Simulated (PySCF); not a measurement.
# C7H8 (5-methylidenecyclohexa-1,3-diene) at 6 levels

Wanted: a comparison of 6 runs (B3LYP/6-31G*, BHLYP/6-31G*, CAM-B3LYP/6-31G*, M06-2X/6-31G*, M06-L/6-31G*, PBE0/6-31G*) of C7H8 (5-methylidenecyclohexa-1,3-diene). 

Program for the calculation: PySCF 2.14.0.

1 further run of the same task is left out (set aside as unsound or not needed).

**1. The structure to begin with**

C7H8 has 15 atoms, charge 0, and is taken as a singlet. SMILES: `C=C1C=CC=CC1`. Geometry: relaxed at GFN2-xTB.

Bond lengths: C1–C2 1.336 Å, C2–C3 1.445 Å, C3–C4 1.342 Å, C4–C5 1.442 Å, C5–C6 1.333 Å, C2–C7 1.510 Å, C6–C7 1.493 Å, C1–H8 1.077 Å, C1–H9 1.076 Å, C3–H10 1.081 Å, C4–H11 1.080 Å, C5–H12 1.080 Å, C6–H13 1.081 Å, C7–H14 1.097 Å, C7–H15 1.097 Å. Some angles: C1–C2–C3 121.1°, C1–C2–C7 121.0°, C3–C2–C7 117.9°, C2–C3–C4 122.5°, C3–C4–C5 121.1°, C4–C5–C6 120.8°, C5–C6–C7 122.9°, C2–C7–C6 114.9°, C2–C1–H8 121.9°, C2–C1–H9 121.6°.

**2. A single-point energy at B3LYP/6-31G(d) (spherical functions) (run 1)**

Input file geometry.xyz:

```xyz
15
C7H8
C      0.276240    -1.842580     1.314800
C      0.160140    -0.762480     0.536690
C      1.302650    -0.222590    -0.164870
C      1.217320     0.854170    -0.961850
C     -0.037820     1.534650    -1.160640
C     -1.146040     1.113390    -0.550800
C     -1.168720    -0.065690     0.365360
H     -0.565190    -2.254860     1.845840
H      1.218880    -2.345230     1.444580
H      2.245120    -0.732960    -0.023650
H      2.088470     1.232330    -1.476420
H     -0.054280     2.392460    -1.817350
H     -2.091030     1.619190    -0.693440
H     -1.534100     0.263050     1.346220
H     -1.911630    -0.782830    -0.004450
```

Input file job.py:

```python
from pyscf import gto, dft

molecule = gto.M(
    atom='geometry.xyz',
    max_memory=1860,
    basis='6-31g*',
    verbose=3,
)

mf = dft.RKS(molecule)
mf.xc = 'b3lyp'
mf.grids.level = 5
mf.conv_tol = 1e-10
mf.kernel()
if not mf.converged:
    mf = mf.newton().run(mf.mo_coeff, mf.mo_occ)

energy = mf.e_tot
print('E = %.10f Eh' % energy)
```

Started as:

```sh
$ OMP_NUM_THREADS=1 python job.py
```

Log:

```text
converged SCF energy = -271.503287589141
E = -271.5032875891 Eh
```

Run time: 48 s. Hardware: 1 thread of Intel Xeon at 2.70GHz, shared host; peak memory 0.63 GiB.

**3. The energy at BHLYP/6-31G(d) (spherical functions) (run 2)**

Input file start.xyz:

```xyz
15

C      0.276240    -1.842580     1.314800
C      0.160140    -0.762480     0.536690
C      1.302650    -0.222590    -0.164870
C      1.217320     0.854170    -0.961850
C     -0.037820     1.534650    -1.160640
C     -1.146040     1.113390    -0.550800
C     -1.168720    -0.065690     0.365360
H     -0.565190    -2.254860     1.845840
H      1.218880    -2.345230     1.444580
H      2.245120    -0.732960    -0.023650
H      2.088470     1.232330    -1.476420
H     -0.054280     2.392460    -1.817350
H     -2.091030     1.619190    -0.693440
H     -1.534100     0.263050     1.346220
H     -1.911630    -0.782830    -0.004450
```

Input file run.py:

```python
# C=C1C=CC=CC1
from pyscf import gto, dft

system = gto.M(
    atom='start.xyz',
    basis='6-31g*',
    verbose=4,
    max_memory=1860,
)

calc0 = dft.RKS(system, xc='bhandhlyp')
calc0.grids.level = 5
calc0.conv_tol = 1e-10
calc0.kernel()
if not calc0.converged:
    calc0 = calc0.newton().run(calc0.mo_coeff, calc0.mo_occ)

e_tot = calc0.e_tot
print(f'total energy: {e_tot:.8f} hartree')
```

Started as:

```sh
$ OMP_NUM_THREADS=1 python run.py
```

Log:

```text
PySCF version 2.14.0

[... 85 lines left out ...]
converged SCF energy = -271.330192177395
total energy: -271.33019218 hartree
```

Run time: 44 s. Hardware: 1 thread of Intel Xeon at 2.70GHz, shared host; peak memory 0.63 GiB.

**4. The energy at CAM-B3LYP/6-31G(d) (spherical functions) (run 3)**

Input file input.py:

```python
from pyscf import gto, dft

system = gto.Mole()
system.atom = [
    ('C', (0.276240, -1.842580, 1.314800)),
    ('C', (0.160140, -0.762480, 0.536690)),
    ('C', (1.302650, -0.222590, -0.164870)),
    ('C', (1.217320, 0.854170, -0.961850)),
    ('C', (-0.037820, 1.534650, -1.160640)),
    ('C', (-1.146040, 1.113390, -0.550800)),
    ('C', (-1.168720, -0.065690, 0.365360)),
    ('H', (-0.565190, -2.254860, 1.845840)),
    ('H', (1.218880, -2.345230, 1.444580)),
    ('H', (2.245120, -0.732960, -0.023650)),
    ('H', (2.088470, 1.232330, -1.476420)),
    ('H', (-0.054280, 2.392460, -1.817350)),
    ('H', (-2.091030, 1.619190, -0.693440)),
    ('H', (-1.534100, 0.263050, 1.346220)),
    ('H', (-1.911630, -0.782830, -0.004450)),
]
system.verbose = 3
system.basis = '6-31g*'
system.max_memory = 1860
system.build()

mf = dft.RKS(system, xc='cam-b3lyp')
mf.conv_tol = 1e-10
mf.grids.level = 5
mf.kernel()
if not mf.converged:
    mf = mf.newton().run(mf.mo_coeff, mf.mo_occ)

e_tot = mf.e_tot
print('E(%s) = %.9f' % ('CAM-B3LYP', e_tot))
```

Started as:

```sh
$ OMP_NUM_THREADS=1 python input.py
```

Log:

```text
converged SCF energy = -271.333619270062
E(CAM-B3LYP) = -271.333619270
```

Wall time 84 s (1 thread of Intel Xeon at 2.70GHz, shared host); peak memory 0.63 GiB.

Runs 4 to 5 aren't shown in full; the table further down has their settings and results.

**5. A single-point energy at PBE0/6-31G(d) (spherical functions) (run 6)**

Input file calc.py:

```python
from pyscf import gto, dft

mol = gto.M(
    atom='''
C    0.276240  -1.842580   1.314800
C    0.160140  -0.762480   0.536690
C    1.302650  -0.222590  -0.164870
C    1.217320   0.854170  -0.961850
C   -0.037820   1.534650  -1.160640
C   -1.146040   1.113390  -0.550800
C   -1.168720  -0.065690   0.365360
H   -0.565190  -2.254860   1.845840
H    1.218880  -2.345230   1.444580
H    2.245120  -0.732960  -0.023650
H    2.088470   1.232330  -1.476420
H   -0.054280   2.392460  -1.817350
H   -2.091030   1.619190  -0.693440
H   -1.534100   0.263050   1.346220
H   -1.911630  -0.782830  -0.004450
''',
    verbose=3,
    basis='6-31g*',
    max_memory=1860,
)

myscf = dft.RKS(mol)
myscf.xc = 'pbe0'
myscf.grids.level = 5
myscf.conv_tol = 1e-10
myscf.kernel()
if not myscf.converged:
    myscf = myscf.newton().run(myscf.mo_coeff, myscf.mo_occ)

etot = myscf.e_tot
print('Final energy', etot)
```

Started as:

```sh
$ OMP_NUM_THREADS=1 python calc.py
```

Log:

```text
converged SCF energy = -271.171094580639
Final energy -271.1710945806385
```

Wall time 53 s (1 thread of Intel Xeon at 2.70GHz, shared host); peak memory 0.63 GiB.

**6. The series**

```tsv
run	level	energy (Eh)	dipole moment (D)	HOMO energy (eV)	LUMO energy (eV)	wall time
1	B3LYP/6-31G* (spherical functions)	-271.503288	0.53	-5.23	-1.10	48 s
2	BHLYP/6-31G* (spherical functions)	-271.330192	0.51	-6.24	0.10	44 s
3	CAM-B3LYP/6-31G* (spherical functions)	-271.333619	0.52	-6.61	0.20	84 s
4	M06-2X/6-31G* (spherical functions)	-271.371879	0.50	-6.56	-0.16	79 s
5	M06-L/6-31G* (spherical functions)	-271.460174	0.59	-4.69	-1.74	92 s
6	PBE0/6-31G* (spherical functions)	-271.171095	0.54	-5.48	-0.98	53 s
```

**7. Outcome**

| quantity | value |
| --- | --- |
| run 6: total energy | -271.17109 Eh |
| run 6: dipole moment | 0.54 D |
| run 6: HOMO energy | -5.48 eV |
| run 6: LUMO energy | -0.98 eV |
| run 6: HOMO–LUMO gap | 4.50 eV |

What this shows: The dipole moment (its size) runs from 0.50 D (M06-2X/6-31G*) to 0.59 D (M06-L/6-31G*). The HOMO–LUMO gap runs from 2.95 eV (M06-L/6-31G*) to 6.81 eV (CAM-B3LYP/6-31G*). Totals of different functionals can't be ranked against each other. All runs together took 6.7 min, the longest 92 s.
